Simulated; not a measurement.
# Monolayer TiO2 (1H type, a generated structure) with one O vacancy in a 3 × 3 cell: relaxation and tunnelling images

Aim: relax monolayer TiO2 (1H type, a generated structure) with one O vacancy in a 3 × 3 cell, then simulate its STM images at several biases.

Computed with an electronic-structure code (DFT PBE+D3(BJ), scalar-relativistic, plane waves, PAW, unless a step's input says otherwise).

## 1. The structure to begin with

The structure is hexagonal, space group P-6m2 (No. 187). Conventional cell: a = 2.900 Å, b = 2.900 Å, c = 19.722 Å, α = 90.00°, β = 90.00°, γ = 120.00°. Around Ti (site symmetry -6m2) lie 6 O at 2.16 Å. O (site symmetry 3m) is surrounded by 3 Ti at 2.16 Å.

Structure file:

```
Ti O
1.0
     2.89960    0.00000    0.00000
    -1.44980    2.51113    0.00000
     0.00000    0.00000   19.72221
Ti O
1 2
Cartesian
  0.0000 0.0000 9.8611
  0.0000 1.6741 11.2222
  0.0000 1.6741 8.5000
```

Free-standing sheet.

## 2. Relaxing the sheet and its cell in the plane

input.yaml

```yaml
crystal:
  lattice:
    - [2.8996016, 0.0, 0.0]
    - [-1.4498008, 2.51112865, 0.0]
    - [0.0, 0.0, 19.7222090643]
  atoms:
    - { symbol: Ti, position: [0.0, 0.0, 0.5], spin: 1.0 }
    - { symbol: O, position: [0.33333333, 0.66666667, 0.569013797] }
    - { symbol: O, position: [0.33333333, 0.66666667, 0.430986203] }
basis:
  ecutwfc: 420.0
  fft_grid_basis: typed
kpoints:
  mp_grid: { grid: [15, 15, 1] }
hamiltonian:
  xc: pbe
  dispersion: d3bj
  pseudopotentials: { kind: paw }
scf:
  occupations: { method: gaussian, width: 0.05 }
output:
  forces: true
  eigenvalues: true
  populations: true
  stress: true
efield:
  axis: 3
  dipole_correction: true
  ramp_width: 0.04
magnetization:
  spin_polarized: true
relax:
  adjacent_minimum: "off"
  f_tol: 0.02
  max_steps: 60
  cell: { fix: [c, alpha, beta], stress_tol: 0.05 }
```

The run is started by

```sh
dft run input.yaml --threads 4 --pin off --max-ram 8847MiB --backend cpu --events-out ev --progress --plain --runs-dir out
```

Log:

```text
Warning: RAYON_NUM_THREADS=4 ignored (pool sized by the plan → 4); use --threads N
Engine: dft, x86_64-unknown-linux-gnu
Pseudopotentials: kind: paw
Pseudopotential: Ti, paw, valence charge 12, recommended cutoff 420 eV (normal), Ti.paw
Pseudopotential: O, paw, valence charge 6, recommended cutoff 420 eV (normal), O.paw
Functional definition: PBE
  parameter kappa = 0.804
  parameter beta = 0.06672455060314922
  exchange = pbe_x(kappa = kappa, mu = beta*pi^2/3)
  correlation = pbe_c(beta = beta)
Crystal: 3 atoms, lattice volume = 143.603 Å³
Basis set: ecut = 420 eV, 2789 PW (Γ), exchange–correlation on 40×40×270 points (8 copies of the dense FFT grid, shifted against one another)
Bands: 17, of which v1, the nominal top of the filled ones, is band 12 counted from 1 (11 counted from 0)
Symmetry: 6 space group operations
k-points: 27 of 225 (time reversal used)
Non-local potential: Ti, projectors of the file, l = 0: 3, l = 1: 2, l = 2: 3, l = 3: 1
Non-local potential: O, projectors of the file, l = 0: 2, l = 1: 2, l = 2: 1
PAW form: soft (Blöchl's): semilocal exchange-correlation on the pseudo side does not see the compensation charge
PAW one-centre angular grid: Ti, 590 points (default); XC on 64 Gauss nodes
PAW one-centre angular grid: O, 110 points (default); XC on 64 Gauss nodes
Initial density: superposition of atomic densities (neutral atoms: chi_scale 0, normalization atom)
Starting moments: Σ|m| = 1 μB on 1 of 3 sites
Initial wavefunctions: pseudopotential atomic-orbital guess
Functional: x = pbe(κ = 0.804, μ = 0.2195149727645171), c = pbe(β = 0.06672455060314922)
SCF iter   1: F=—  HF=-3638.725981 eV  |F-HF|=—  |Δ(HF+E_count)|=         —  Δρ=5.27e-2 (↑5.27e-2 ↓4.23e-2)  dr2=1.58e1  dr2_m=3.60e-1  M=0.000 μB ∫|m|=0.396 μB  β_m=0.30  ethr=3.10e-3  p=0.000 e·Å  D=1.04e-13 V/Å  ΔV_dip=-0.00 eV  dr2_dipole=8.31e-9  V_vac-E_F(+/−)=10.39/10.39 eV  ⟨swp⟩=7.1  Hψ=5239  notcnv=0
Mixer restart at iter 1: flushing history
efield: sawtooth ramp at fractional position 0.9800 (placed from the atoms, in the widest stretch of the axis that holds none; the zero of the levels goes with the place), width 0.0400; the density the first Hamiltonian is built on has a dipole p = 0.000 e·Å; the dipole correction subtracts the counter field D = 1.04e-13 V/Å, which shifts the + side's vacuum level by -0.00 eV against the − side's; the planar-averaged density in the ramp window peaks in size at 6.4e-6 e/Å³
preconditioner: auto → none  [insulator: Δε(μ)=2.736 eV  Ē_g=10.670 eV  σ=0.050 eV  W_gap=1.00  n_scr=12 (ndim 8)  ℏωp=12.4 eV  f_vac=0.706  D(μ)=0.00/eV (n_scr^D=0)  ε∞_Penn≈2.3]
SCF iter   2: F=—  HF=-3636.030173 eV  |F-HF|=—  |Δ(HF+E_count)|=    2.70e0  Δρ=2.60e-2 (↑2.60e-2 ↓2.57e-2)  dr2=3.93e0  dr2_m=1.23e-1  M=0.000 μB ∫|m|=0.612 μB  β_m=0.30  ethr=3.10e-3  p=-0.000 e·Å  D=-4.34e-5 V/Å  ΔV_dip=0.00 eV  dr2_dipole=1.80e-7  V_vac-E_F(+/−)=10.23/10.23 eV  ⟨swp⟩=4.5  Hψ=2965  notcnv=0  defer=54  κ⁻¹=1.0e0(r=1)
SCF iter   3: F=—  HF=-3635.974182 eV  |F-HF|=—  |Δ(HF+E_count)|=   5.60e-2  Δρ=1.31e-2 (↑1.31e-2 ↓1.03e-2)  dr2=2.31e-1  dr2_m=9.79e-2  M=0.000 μB ∫|m|=0.493 μB  β_m=0.30  ethr=3.10e-3  p=0.000 e·Å  D=9.47e-5 V/Å  ΔV_dip=-0.00 eV  dr2_dipole=7.69e-7  V_vac-E_F(+/−)=9.63/9.63 eV  ⟨swp⟩=3.4  Hψ=2216  notcnv=0  defer=51  κ⁻¹=3.0e-3(r=2)
SCF iter   4: F=—  HF=-3636.062394 eV  |F-HF|=—  |Δ(HF+E_count)|=         —  Δρ=1.05e-2 (↑4.82e-3 ↓1.05e-2)  dr2=8.58e-2  dr2_m=6.21e-2  M=0.000 μB ∫|m|=0.135 μB  β_m=0.30  ethr=9.62e-4  p=-0.001 e·Å  D=-8.19e-4 V/Å  ΔV_dip=0.02 eV  dr2_dipole=1.02e-5  V_vac-E_F(+/−)=8.80/8.78 eV  ⟨swp⟩=2.0  Hψ=1589  notcnv=0  defer=51  κ⁻¹=3.0e-3(r=2)
SCF iter   5: F=—  HF=-3636.066266 eV  |F-HF|=—  |Δ(HF+E_count)|=   3.87e-3  Δρ=6.21e-3 (↑4.06e-3 ↓6.21e-3)  dr2=1.05e-2  dr2_m=3.20e-2  M=0.000 μB ∫|m|=0.103 μB  β_m=0.30  ethr=3.58e-4  p=0.000 e·Å  D=6.11e-4 V/Å  ΔV_dip=-0.01 eV  dr2_dipole=5.63e-6  V_vac-E_F(+/−)=8.69/8.70 eV  ⟨swp⟩=2.4  Hψ=1359  notcnv=0  defer=51  κ⁻¹=2.3e-4(r=3)
SCF iter   6: F=—  HF=-3636.076455 eV  |F-HF|=—  |Δ(HF+E_count)|=   1.02e-2  Δρ=2.57e-3 (↑2.57e-3 ↓6.99e-4)  dr2=9.07e-3  dr2_m=2.45e-3  M=0.000 μB ∫|m|=0.042 μB  β_m=0.30  ethr=4.36e-5  p=-0.002 e·Å  D=-2.76e-3 V/Å  ΔV_dip=0.05 eV  dr2_dipole=1.08e-4  V_vac-E_F(+/−)=8.71/8.65 eV  ⟨swp⟩=2.2  Hψ=1813  notcnv=0  defer=51  κ⁻¹=3.4e-5(r=4)
SCF iter   7: F=—  HF=-3636.074949 eV  |F-HF|=—  |Δ(HF+E_count)|=   1.51e-3  Δρ=1.58e-3 (↑1.58e-3 ↓6.64e-4)  dr2=2.09e-3  dr2_m=1.28e-3  M=0.000 μB ∫|m|=0.032 μB  β_m=0.30  ethr=3.78e-5  p=0.001 e·Å  D=1.32e-3 V/Å  ΔV_dip=-0.03 eV  dr2_dipole=2.85e-5  V_vac-E_F(+/−)=8.70/8.73 eV  ⟨swp⟩=2.3  Hψ=1429  notcnv=0  defer=51  κ⁻¹=1.2e-5(r=5)
SCF iter   8: F=—  HF=-3636.074344 eV  |F-HF|=—  |Δ(HF+E_count)|=   6.05e-4  Δρ=7.25e-4 (↑3.72e-4 ↓7.25e-4)  dr2=5.29e-4  dr2_m=3.54e-4  M=0.000 μB ∫|m|=0.019 μB  β_m=0.30  ethr=8.69e-6  p=-0.000 e·Å  D=-5.48e-4 V/Å  ΔV_dip=0.01 eV  dr2_dipole=4.54e-6  V_vac-E_F(+/−)=8.76/8.75 eV  ⟨swp⟩=2.9  Hψ=2008  notcnv=0  defer=51  κ⁻¹=6.7e-6(r=6)
SCF iter   9: F=—  HF=-3636.074592 eV  |F-HF|=—  |Δ(HF+E_count)|=   2.47e-4  Δρ=2.44e-4 (↑2.23e-4 ↓2.44e-4)  dr2=2.65e-4  dr2_m=2.90e-5  M=0.000 μB ∫|m|=0.005 μB  β_m=0.30  ethr=2.20e-6  p=0.000 e·Å  D=7.27e-5 V/Å  ΔV_dip=-0.00 eV  dr2_dipole=8.56e-8  V_vac-E_F(+/−)=8.75/8.76 eV  ⟨swp⟩=1.9  Hψ=1285  notcnv=0  defer=51  κ⁻¹=2.8e-7(r=7)
SCF iter  10: F=—  HF=-3636.074588 eV  |F-HF|=—  |Δ(HF+E_count)|=   3.17e-6  Δρ=8.12e-5 (↑6.60e-5 ↓8.12e-5)  dr2=8.21e-6  dr2_m=2.16e-6  M=0.000 μB ∫|m|=0.002 μB  β_m=0.30  ethr=1.10e-6  p=-0.000 e·Å  D=-6.79e-5 V/Å  ΔV_dip=0.00 eV  dr2_dipole=7.09e-8  V_vac-E_F(+/−)=8.74/8.73 eV  ⟨swp⟩=2.2  Hψ=1279  notcnv=0  defer=51  κ⁻¹=2.1e-8(r=8)
SCF iter  11: F=—  HF=-3636.074595 eV  |F-HF|=—  |Δ(HF+E_count)|=   6.56e-6  Δρ=1.13e-4 (↑1.13e-4 ↓7.47e-5)  dr2=6.71e-5  dr2_m=5.63e-7  M=0.000 μB ∫|m|=0.001 μB  β_m=0.30  ethr=3.42e-8  p=0.000 e·Å  D=3.40e-5 V/Å  ΔV_dip=-0.00 eV  dr2_dipole=1.72e-8  V_vac-E_F(+/−)=8.73/8.73 eV  ⟨swp⟩=3.0  Hψ=1848  notcnv=0  defer=51  κ⁻¹=2.0e-7(r=8)
SCF iter  12: F=—  HF=-3636.074594 eV  |F-HF|=—  |Δ(HF+E_count)|=   7.69e-7  Δρ=5.27e-5 (↑5.27e-5 ↓4.18e-5)  dr2=1.70e-5  dr2_m=5.38e-8  M=0.000 μB ∫|m|=0.000 μB  β_m=0.30  ethr=3.42e-8  p=0.000 e·Å  D=1.94e-5 V/Å  ΔV_dip=-0.00 eV  dr2_dipole=5.26e-9  V_vac-E_F(+/−)=8.73/8.73 eV  ⟨swp⟩=2.1  Hψ=1531  notcnv=0  defer=51  κ⁻¹=1.7e-6(r=8)
SCF iter  13: F=—  HF=-3636.074594 eV  |F-HF|=—  |Δ(HF+E_count)|=   5.49e-7  Δρ=3.08e-6 (↑3.01e-6 ↓3.08e-6)  dr2=1.23e-8  dr2_m=5.09e-9  M=0.000 μB ∫|m|=0.000 μB  β_m=0.30  ethr=3.42e-8  p=-0.000 e·Å  D=-1.75e-6 V/Å  ΔV_dip=0.00 eV  dr2_dipole=6.35e-11  V_vac-E_F(+/−)=8.74/8.74 eV  ⟨swp⟩=2.1  Hψ=1541  notcnv=0  defer=51  κ⁻¹=2.7e-8(r=8)
SCF iter  14: F=—  HF=-3636.074594 eV  |F-HF|=—  |Δ(HF+E_count)|=   5.05e-9  Δρ=1.16e-6 (↑9.23e-7 ↓1.16e-6)  dr2=5.64e-9  dr2_m=3.88e-10  M=0.000 μB ∫|m|=0.000 μB  β_m=0.30  ethr=5.11e-11  p=-0.000 e·Å  D=-5.29e-7 V/Å  ΔV_dip=0.00 eV  dr2_dipole=2.57e-12  V_vac-E_F(+/−)=8.74/8.74 eV  ⟨swp⟩=3.1  Hψ=1924  notcnv=0  defer=51  κ⁻¹=8.3e-7(r=8)
SCF iter  15: F=—  HF=-3636.074594 eV  |F-HF|=—  |Δ(HF+E_count)|=  3.87e-10  Δρ=4.07e-7 (↑3.21e-7 ↓4.07e-7)  dr2=1.30e-10  dr2_m=1.39e-10  M=0.000 μB ∫|m|=0.000 μB  β_m=0.30  ethr=2.35e-11  p=0.000 e·Å  D=2.19e-7 V/Å  ΔV_dip=-0.00 eV  dr2_dipole=8.85e-13  V_vac-E_F(+/−)=8.74/8.74 eV  ⟨swp⟩=3.0  Hψ=1674  notcnv=0  defer=51  κ⁻¹=1.6e-7(r=8)
SCF iter  16: F=—  HF=-3636.074594 eV  |F-HF|=—  |Δ(HF+E_count)|=  3.36e-10  Δρ=2.65e-7 (↑2.08e-7 ↓2.65e-7)  dr2=4.20e-11  dr2_m=6.17e-11  M=0.000 μB ∫|m|=0.000 μB  β_m=0.30  ethr=1.00e-12  p=-0.000 e·Å  D=-4.93e-8 V/Å  ΔV_dip=0.00 eV  dr2_dipole=1.20e-13  V_vac-E_F(+/−)=8.74/8.74 eV  ⟨swp⟩=7.8  Hψ=3800  notcnv=0  κ⁻¹=4.8e-8(r=8)
SCF iter  17: F=-3636.074594 eV  HF=-3636.074594 eV  |F-HF|=5.46e-12  |Δ(HF+E_count)|=  2.82e-10  Δρ=9.00e-8 (↑9.00e-8 ↓8.58e-8)  dr2=2.53e-11  dr2_m=6.61e-12  M=0.000 μB ∫|m|=0.000 μB  ethr=1.00e-12  p=0.000 e·Å  D=2.28e-7 V/Å  ΔV_dip=-0.00 eV  dr2_dipole=3.26e-12  V_vac-E_F(+/−)=8.74/8.74 eV  ⟨swp⟩=2.0  Hψ=1782  notcnv=0
WARN: the starting moments were not kept: the SCF closed with an absolute magnetisation of 2.9e-6 μB, where they sum to 1 μB in size (1 site). That is at most 0.1 of that sum. Measured as dr2_m measures the in/out step, that magnetisation stands 1.5e-12 eV from none, at or under the dr2_threshold of 1.0e-7 eV: it is no larger than a step whose dr2_m would equal this threshold. The system may hold no moment; this SCF shows only that its start led to no more than that. To try another start: raise the starting moments (crystal.atoms[].spin, magnetization.per_species, magnetization.initial_magnetization, or on a non-collinear deck that types none of these the spinor_matrix: blocks that start its atoms; where the total moment is fixed, keep their sum and leave initial_magnetization as it is; typed ones take the place of any that the run laid by itself, positive ones on a crystal's lanthanoids without a Hubbard term where scf.initial_density.shell_occupations: [] is typed) or, if the notice of its spin-set hold's release reads "site moments contracting" or "site moments show no strong build", lengthen the hold (scf.mixing.spin_hold: { on: { confirm: 4 } }). Each may lead to a state that holds a moment. A second SCF, from the converged charge density, with the starting moments and any scf.initial_density.shell_occupations laid on it anew, would have followed, and was not run: the deck does not ask for one (magnetization.retry_lost_moments is false, the default). To let it run, set magnetization.retry_lost_moments: true and run the deck again, where that key's refused combinations let it; where memory then withholds it, that run's warning says so.
SCF 1 converged in 17 iterations: F = -3636.074594 eV  dr2 = 2.53e-11
relax step   1: F+E_penalty+E_count = -3636.07459373 eV  Δ(F+E_penalty+E_count) = +0.000e0 eV  max|allowed force component| = 4.779e0 eV/Å  Δτ_max = 0.0000 Å  P = -6.437 GPa  Ω = 143.603 Å³  fix = [c, alpha, beta]  reactions: c -14.518 GPa  (17 SCF iters, dr2 threshold 1.00e-7 eV, accepted)
[... 22 lines left out ...]
relax step   2: F+E_penalty+E_count = -3637.29577479 eV  Δ(F+E_penalty+E_count) = -1.221e0 eV  max|allowed force component| = 1.247e0 eV/Å  Δτ_max = 0.1948 Å  P = -2.704 GPa  Ω = 145.450 Å³  energy of the carried Pulay correction = -1.937e-3 eV  fix = [c, alpha, beta]  reactions: c -3.229 GPa  (12 SCF iters, dr2 threshold 3.00e-7 eV, accepted)
[... 21 lines left out ...]
relax step   3: F+E_penalty+E_count = -3637.35827551 eV  Δ(F+E_penalty+E_count) = -6.250e-2 eV  max|allowed force component| = 9.329e-1 eV/Å  Δτ_max = 0.0652 Å  P = +1.734 GPa  Ω = 138.820 Å³  energy of the carried Pulay correction = +5.133e-3 eV  fix = [c, alpha, beta]  reactions: c +2.398 GPa  (14 SCF iters, dr2 threshold 3.00e-7 eV, accepted)
[... 19 lines left out ...]
relax step   4: F+E_penalty+E_count = -3637.38812847 eV  Δ(F+E_penalty+E_count) = -2.985e-2 eV  max|allowed force component| = 9.153e-2 eV/Å  Δτ_max = 0.0299 Å  P = +0.105 GPa  Ω = 140.140 Å³  energy of the carried Pulay correction = +3.699e-3 eV  fix = [c, alpha, beta]  reactions: c -0.219 GPa  (12 SCF iters, dr2 threshold 3.00e-7 eV, accepted)
[... 16 lines left out ...]
relax step   5: F+E_penalty+E_count = -3637.38816710 eV  Δ(F+E_penalty+E_count) = -3.863e-5 eV  max|allowed force component| = 5.516e-3 eV/Å  Δτ_max = 0.0043 Å  P = -0.029 GPa  Ω = 140.928 Å³  energy of the carried Pulay correction = +2.850e-3 eV  fix = [c, alpha, beta]  reactions: c +0.027 GPa  (10 SCF iters, dr2 threshold 3.00e-7 eV, accepted)
[... 15 lines left out ...]
relax step   6: F+E_penalty+E_count = -3637.38832633 eV  Δ(F+E_penalty+E_count) = -1.592e-4 eV  max|allowed force component| = 4.551e-4 eV/Å  Δτ_max = 0.0004 Å  P = +0.003 GPa  Ω = 140.802 Å³  energy of the carried Pulay correction = +2.985e-3 eV  fix = [c, alpha, beta]  reactions: c +0.012 GPa  (9 SCF iters, dr2 threshold 7.93e-9 eV, accepted)
[... 16 lines left out ...]
relax step   7: F+E_penalty+E_count = -3637.38581332 eV  Δ(F+E_penalty+E_count) = +2.513e-3 eV  max|allowed force component| = 8.416e-4 eV/Å  Δτ_max = 0.0000 Å  P = -0.032 GPa  Ω = 140.802 Å³  fix = [c, alpha, beta]  reactions: c -0.005 GPa  stress off target by 4.61e-2 GPa on what of the cell is left free  SCF on the basis re-selected at this cell (its energy is not comparable with the rows above)  (10 SCF iters)
basis re-selected at this cell: Δ(F+E_penalty+E_count) = +2.513e-3 eV, ΔP = -0.036 GPa vs the last step (what re-selecting the basis moved, of the pressure what is left beyond the Pulay correction that the steps carried, after the strain that the cell walked since its last selection, with what the two solves' SCF thresholds leave and, on support functions, any second-order correction that the steps lacked; it is no measure of the basis error at this ecutwfc). This SCF's stress stands 4.61e-2 GPa from its target on what of the cell is left free (relax.cell.stress_tol is 5.00e-2 GPa) and its largest allowed force component is 8.42e-4 eV/Å (relax.f_tol is 2.00e-2 eV/Å): within both
SCF converged after 10 iterations
Stability not checked: this state was not tested for a lower state beside it, because the mixer in use, unlike msr1, does not test its closes by its own steps (another_mixer; see scf.mixing.algorithm and scf.lower_state_search)
Magnetization: 0.0000 μB (12.0000 up, 12.0000 down)
Absolute magnetization: 0.0000 μB (∫|ρ↑−ρ↓|, with the PAW one-centre terms)
Spin contamination: 0.0000 ħ² per cell (⟨S²⟩ above its minimum at these occupations)
Per-site moments (μB) at R_I (Å): [(-6.620388699599422e-10, 0.826893783234356), (4.6168821570477985e-10, 0.8268937950479851), (5.777918537518981e-10, 0.826893783234356)]
Free energy (F): -3637.385813 eV
Harris-Foulkes:  -3637.385813 eV  (|F-HF|=5.00e-12)
Internal energy: -3637.385813 eV  (E = F + TS)
E sigma→0 (E₀):  -3637.385813 eV
Fermi energy:    -4.065207 eV
Dipole field:    D = -0.000000 V/Å  (p = -0.000000 e·Å, saw-weighted, corrected)
Work function:   Φ+ = 7.9325 eV   Φ− = 7.9323 eV
Levels:          The Fermi level and band energies are counted from a zero that moves with the ramp; work functions are not
--- Per-component energies (eV) ---
  E_band       = -520.043702
  E_kinetic    = 622.234363
  E_local      = -18324.654504  (includes V_loc(G=0)·N_el)
  E_nonlocal   = 99.776306
  E_hartree    = 8816.168438
  E_xc         = -245.871316
  E_vxc        = -311.316921  (∫ρ·V_xc dr)
  E_paw        = -1361.113030  (= ΣΔE_a)
  E_vpaw       = -238.424691  (= ΣTr[D̂ρ^β])
  E_aug_tail   = 0.005004  (compensation charges beyond the density's cutoff)
  E_efield     = 0.000000  (sawtooth field / dipole correction)
  E_vefield    = -0.000000  (∫n·V_field dr)
  E_ewald      = 6756.499624
  E_disp       = -0.430698  (pairwise vdW)
  E_smearing   = -0.000000  (= −TS)
  E_closure    = -0.000000  (closes the sum)
  Σ components = -3637.385813   (vs F -3637.385813, Δ=0.00e0)
--- Forces (eV/Å), atoms counted from 1 ---
  atom   1  Ti    -0.00000000    -0.00000000     0.00000071
  atom   2  O      0.00000000    -0.00000000    -0.00084158
  atom   3  O      0.00000000    -0.00000000     0.00084090
  max |Σ_I F_I| component: 2.77e-8 eV/Å
--- Stress (GPa, compression-positive) ---
       -0.046111       0.000000      -0.000000
        0.000000      -0.046111      -0.000000
       -0.000000      -0.000000      -0.005056
  P = ⅓ Tr σ = -0.0324 GPa (-0.324 kbar)
--- Band table (eV; the first three rows and the last of 54) ---
  k-point 0 ↑: bands = ["-61.3729", "-37.5744", "-37.3472", "-37.3472", "-22.6281", "-20.8028", "-9.1539", "-7.5757", "-7.5757", "-6.2436", "-6.2436", "-4.9397", "-1.5212", "-0.4237", "-0.4237", "-0.4009", "-0.4009"]
  k-point 1 ↑: bands = ["-61.3683", "-37.5665", "-37.3810", "-37.3537", "-22.5787", "-20.8085", "-9.0961", "-7.6803", "-7.5200", "-6.3618", "-6.3129", "-4.8760", "-1.6717", "-0.4642", "-0.4217", "-0.3453", "-0.3416"]
  k-point 2 ↑: bands = ["-61.3552", "-37.5441", "-37.4755", "-37.3721", "-22.4400", "-20.8246", "-8.9541", "-7.9199", "-7.3613", "-6.6415", "-6.4986", "-4.7708", "-2.0496", "-0.5175", "-0.4775", "-0.2324", "-0.1206"]
  k-point 26 ↓: bands = ["-61.2509", "-37.9387", "-37.7649", "-37.3653", "-21.3958", "-20.9305", "-9.1424", "-7.8115", "-7.8030", "-7.6870", "-6.3944", "-5.1131", "-3.3011", "-1.6658", "0.2885", "0.3528", "1.3530"]
--- Relaxed structure (6 steps of the walk, 6 accepted, 1 SCFs on fresh bases) ---
  F+E_penalty+E_count = -3637.38581332 eV   max|allowed force component| = 8.416e-4 eV/Å   (the final SCF, on the basis selected at the relaxed cell)
  cell:  # Å, volume = 140.8022 Å³
    - [2.8711884635698914, 0.0, -1.484990602078266e-81]
    - [-1.4355942317849457, 2.486522148504337, -1.7165778897419593e-81]
    - [-1.0100454866637479e-80, -1.9313369550876074e-80, 19.7222090643]
  atoms:
    - { symbol: Ti, position: [3.700743356315428e-17, 3.289549685743081e-17, 0.49999999913915516] }
    - { symbol: O, position: [0.3333333333333334, 0.6666666666666669, 0.5571515364767801] }
    - { symbol: O, position: [0.3333333333333335, 0.6666666666666669, 0.44284846438406483] }
--- Löwdin populations: 3 sites ---
  site symbol       q [e]    m [muB]
     0     Ti     10.7318    -0.0000
     1      O      6.5787     0.0000
     2      O      6.5787     0.0000
  spilling = 0.004614 (of n_electrons = 24.000000)
```

Wall time 52 s (4 threads of Intel Xeon Platinum 8259CL at 2.50GHz (Skylake/Cascade Lake), shared host); peak memory 0.56 GiB.

The steps of the relaxation:

```csv
step,energy from step 1 (eV/cell),largest force component (eV/Å)
1,0.0000,4.7790
2,-1.2212,1.2472
3,-1.2837,0.9329
4,-1.3135,0.0915
5,-1.3136,0.0055
6,-1.3137,0.0005
7,-1.3112,0.0008
```

Step 1 is the start. Step 7 repeats the geometry before it on a plane-wave basis chosen anew for that cell, so its energy need not be comparable with the rows above.

|  | before | after | change |
| --- | --- | --- | --- |
| a (Å) | 2.900 | 2.871 | -1.0 % |
| b (Å) | 2.900 | 2.871 | -1.0 % |
| γ (°) | 120.00 | 120.00 | +0.0 % |
| thickness between outer atoms (Å) | 2.722 | 2.254 | -17.2 % |

A dipole layer in the vacuum cancels the field that periodic copies would set up if the slab's two faces differ.

This gives gap on the mesh 1.24 eV.

## 3. The cell for the images

O vacancy before relaxation. Its planes from the bottom up:

```csv
plane,atoms per cell,height over the lowest (Å)
1,O9,0.00
2,Ti9,1.13
3,O8,2.25
```

(Continued in part 2 of 3.)
